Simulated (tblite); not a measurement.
# GFN1-xTB run of C2H6OSSi (SMILES C=C(O)[SiH2]S)

Aim: the energy change on altering one bond length of C2H6OSSi at GFN1-xTB, from 2 runs. 

The results are computed with tblite 0.8.0.

7 further runs of the same task are left out: 7 set aside as unsound or not needed.

### Step 1. The structure to begin with

C2H6OSSi: 11 atoms, total charge 0, spin state singlet. As SMILES, `C=C(O)[SiH2]S`. Geometry: a rough force-field guess. This is one conformer, not always the lowest.

Bond lengths: C1–C2 1.352 Å, C2–O3 1.388 Å, C2–Si4 1.834 Å, Si4–S5 2.159 Å, C1–H6 1.063 Å, C1–H7 1.107 Å, O3–H8 0.970 Å, Si4–H9 1.562 Å, Si4–H10 1.453 Å, S5–H11 1.362 Å. Some angles: C1–C2–O3 118.3°, C1–C2–Si4 123.7°, O3–C2–Si4 118.0°, C2–Si4–S5 107.1°, C2–C1–H6 123.1°, C2–C1–H7 118.6°, C2–O3–H8 112.9°, C2–Si4–H9 108.1°, C2–Si4–H10 113.7°, S5–Si4–H9 107.3°.

### Step 2. Energy and gradient at GFN1-xTB

Contents of geom.xyz:

```xyz
11

C      0.373600     0.212100     1.869600
C      0.404900     0.291300     0.520500
O      1.109900     1.335900    -0.060100
Si    -0.339500    -0.964700    -0.588600
S     -0.431300    -0.092900    -2.561300
H     -0.222700    -0.493500     2.396100
H      0.847100     1.020100     2.459500
H      1.158800     1.266900    -1.026800
H     -1.808900    -1.213600    -0.121600
H      0.381300    -2.226300    -0.607400
H     -1.408000     0.807500    -2.259400
```

Contents of run.py:

```python
import json
import numpy as np
from tblite.interface import Calculator
from tblite.interface import symbols_to_numbers

symbols = list(map(str, np.loadtxt("geom.xyz", skiprows=2, usecols=0, dtype=str, ndmin=1)))
numbers = np.array(symbols_to_numbers(symbols))
positions = np.loadtxt("geom.xyz", skiprows=2, usecols=(1, 2, 3), ndmin=2) / 0.5291772

xtb = Calculator("GFN1-xTB", numbers, positions, charge=0, uhf=0)
res = xtb.singlepoint()

print(f"Total energy: {res.get('energy') * 627.5095:.8f} kcal/mol")
eps = np.atleast_2d(res.get("orbital-energies")) * 27.211386
occ = np.atleast_2d(res.get("orbital-occupations"))
filled = occ.sum(axis=0) if eps.shape[0] == 1 else occ[0]
homo = np.nonzero(filled > 0.5)[0].max()
print("  MO   occupation   energy/eV")
for i in range(max(0, homo - 4), min(eps.shape[1], homo + 5)):
    print(f"{i + 1:4d} {filled[i]:10.4f} {eps[0, i]:12.4f}")
mu = res.get("dipole") * 2.541746
print(f"dipole: {np.linalg.norm(mu):.4f} D, components " + " ".join(f"{c:.4f}" for c in mu))
q = res.get("charges")
g = res.get("gradient")
print("atom     charge      dE/dx        dE/dy        dE/dz   (Eh/bohr)")
for i, s in enumerate(symbols):
    print(f"{s:<2}{i + 1:<3} {q[i]:9.4f} {g[i, 0]:12.7f} {g[i, 1]:12.7f} {g[i, 2]:12.7f}")
print(f"gradient norm {np.linalg.norm(g):.6f} Eh/bohr")
out = {k: np.asarray(res.get(k)).tolist() for k in ("energy", "gradient", "charges", "dipole", "orbital-energies", "orbital-occupations")}
out.update(symbols=symbols, positions=(positions * 0.529177210903).tolist())
json.dump(out, open("results.json", "w"))
```

The run is started by

```console
$ python run.py
```

Standard output:

```text
------------------------------------------------------------
  cycle        total energy    energy error   density error
------------------------------------------------------------
      1     -17.63327220694  -1.7779978E+01   5.3152080E-01
      2     -17.71792297806  -8.4650771E-02   2.9160928E-01
      3     -17.71912880300  -1.2058249E-03   9.0395198E-02
      4     -17.72319700369  -4.0682007E-03   2.4820070E-02
      5     -17.72397302716  -7.7602347E-04   5.0270244E-03
      6     -17.72399166538  -1.8638215E-05   1.5918046E-03
      7     -17.72399386848  -2.2031033E-06   3.2665477E-04
      8     -17.72399399286  -1.2438158E-07   1.0656055E-04
      9     -17.72399400250  -9.6359081E-09   8.5288091E-06
------------------------------------------------------------

 total:                                   0.009 sec
Total energy: -11121.97461451 kcal/mol
  MO   occupation   energy/eV
  11     2.0000     -12.8192
  12     2.0000     -12.4249
  13     2.0000     -12.0424
  14     2.0000     -11.6931
  15     2.0000     -11.2632
  16     0.0000      -7.0848
  17     0.0000      -5.5589
  18     0.0000      -4.6876
  19     0.0000      -4.2800
dipole: 1.2477 D, components -0.7219 -0.4650 -0.9053
atom     charge      dE/dx        dE/dy        dE/dz   (Eh/bohr)
C 1     -0.1152   -0.0111586   -0.0313278    0.0073306
C 2      0.1701   -0.0105337   -0.0076809   -0.0175297
O 3     -0.5263   -0.0019610   -0.0011178   -0.0083319
Si4      0.2514    0.0397445    0.0050997    0.0273865
S 5     -0.2002    0.0090171    0.0015073   -0.0201084
H 6      0.0335    0.0033946    0.0095360   -0.0038950
H 7      0.0432    0.0052791    0.0123223    0.0036070
H 8      0.3335    0.0029515    0.0032837    0.0002495
H 9     -0.0888   -0.0259355   -0.0006650    0.0062738
H 10    -0.0553    0.0013373   -0.0018110    0.0019918
H 11     0.1540   -0.0121352    0.0108535    0.0030259
gradient norm 0.076685 Eh/bohr
```

Wall time 0.22 s (1 thread of Arm Neoverse N1, shared host).

### Step 3. The distorted shape: a single-point energy at GFN1-xTB

Contents of xtb_job.py:

```python
"""GFN1-xTB single point with ASE"""
import json
import numpy as np
from ase import Atoms
from tblite.ase import TBLite
from ase.units import kcal, mol as mol_
from ase.units import Debye

mol = Atoms(
    symbols=["C", "C", "O", "Si", "S", "H", "H", "H", "H", "H", "H"],
    positions=[
        [0.373600, 0.212100, 1.869600],
        [0.404900, 0.291300, 0.520500],
        [1.109900, 1.335900, -0.060100],
        [-0.934889, -1.969278, -1.475684],
        [-1.026689, -1.097478, -3.448384],
        [-0.222700, -0.493500, 2.396100],
        [0.847100, 1.020100, 2.459500],
        [1.158800, 1.266900, -1.026800],
        [-2.404289, -2.218178, -1.008684],
        [-0.214089, -3.230878, -1.494484],
        [-2.003389, -0.197078, -3.146484],
    ],
)
start = mol.get_positions()

mol.calc = TBLite(method="GFN1-xTB")
print(f"Potential energy: {mol.get_potential_energy() / (kcal / mol_):.6f} kcal/mol")
print(f"Dipole: {np.linalg.norm(mol.get_dipole_moment()) / Debye:.4f} D")
for a, q in zip(mol, mol.get_charges()):
    print(f"{a.symbol}{a.index + 1} {q:+.4f}")
json.dump(dict(energy=mol.get_potential_energy(), forces=mol.get_forces().tolist(), dipole=mol.get_dipole_moment().tolist(), charges=mol.get_charges().tolist(),
               symbols=mol.get_chemical_symbols(), start=start.tolist(), final=mol.positions.tolist()), open("results.json", "w"))
```

The run is started by

```console
$ python xtb_job.py
```

Standard output:

```text
------------------------------------------------------------
  cycle        total energy    energy error   density error
------------------------------------------------------------
      1     -17.41437951082  -1.7544028E+01   5.4169082E-01
      2     -17.37098867627   4.3390835E-02   3.1562346E-01
      3     -17.35813449997   1.2854176E-02   3.2333023E-01
      4     -17.48813227263  -1.2999777E-01   1.6359817E-01
      5     -17.58956552616  -1.0143325E-01   1.9273240E-02
      6     -17.58969516907  -1.2964291E-04   8.6903920E-03
      7     -17.58968138882   1.3780245E-05   4.9240429E-03
      8     -17.58978445937  -1.0307054E-04   3.5928477E-03
      9     -17.58984305373  -5.8594363E-05   8.5145190E-04
     10     -17.58984627446  -3.2207290E-06   1.7383197E-04
     11     -17.58984644210  -1.6764603E-07   3.1436940E-05
     12     -17.58984644612  -4.0188226E-09   4.1438393E-06
------------------------------------------------------------

 total:                                   0.010 sec
Potential energy: -11037.795289 kcal/mol
Dipole: 4.4771 D
C1 -0.1627
C2 +0.1178
O3 -0.5138
Si4 +0.2937
S5 -0.1690
H6 +0.0123
H7 +0.0430
H8 +0.3255
H9 -0.0672
H10 -0.0388
H11 +0.1591
```

Wall time 0.26 s (1 thread of Arm Neoverse N1, shared host).

### Step 4. Outcome

At GFN1-xTB:

| quantity | value |
| --- | --- |
| first shape: total energy | -17.72399 Eh |
| first shape: dipole moment | 1.25 D |
| first shape: HOMO energy | -11.26 eV |
| first shape: LUMO energy | -7.08 eV |
| first shape: HOMO–LUMO gap | 4.18 eV |
| first shape: largest force on an atom | 2.496 eV/Å |
| distorted shape: total energy | -17.58985 Eh |
| distorted shape: dipole moment | 4.48 D |
| distorted shape: largest force on an atom | 2.007 eV/Å |
| energy change with the C2–Si4 bond stretched from 1.834 to 3.300 Å | 3.650 eV |

With the C2–Si4 bond stretched from 1.834 to 3.300 Å the energy rises by 3.65 eV (352 kJ/mol). The first shape isn't relaxed at this level, so the change isn't measured from a minimum. The largest force (first shape) is 2.50 eV/Å: the shape isn't a stationary point for this species at this level. Mulliken charges (distorted shape) run from -0.51 on O3 to +0.33 on H8.
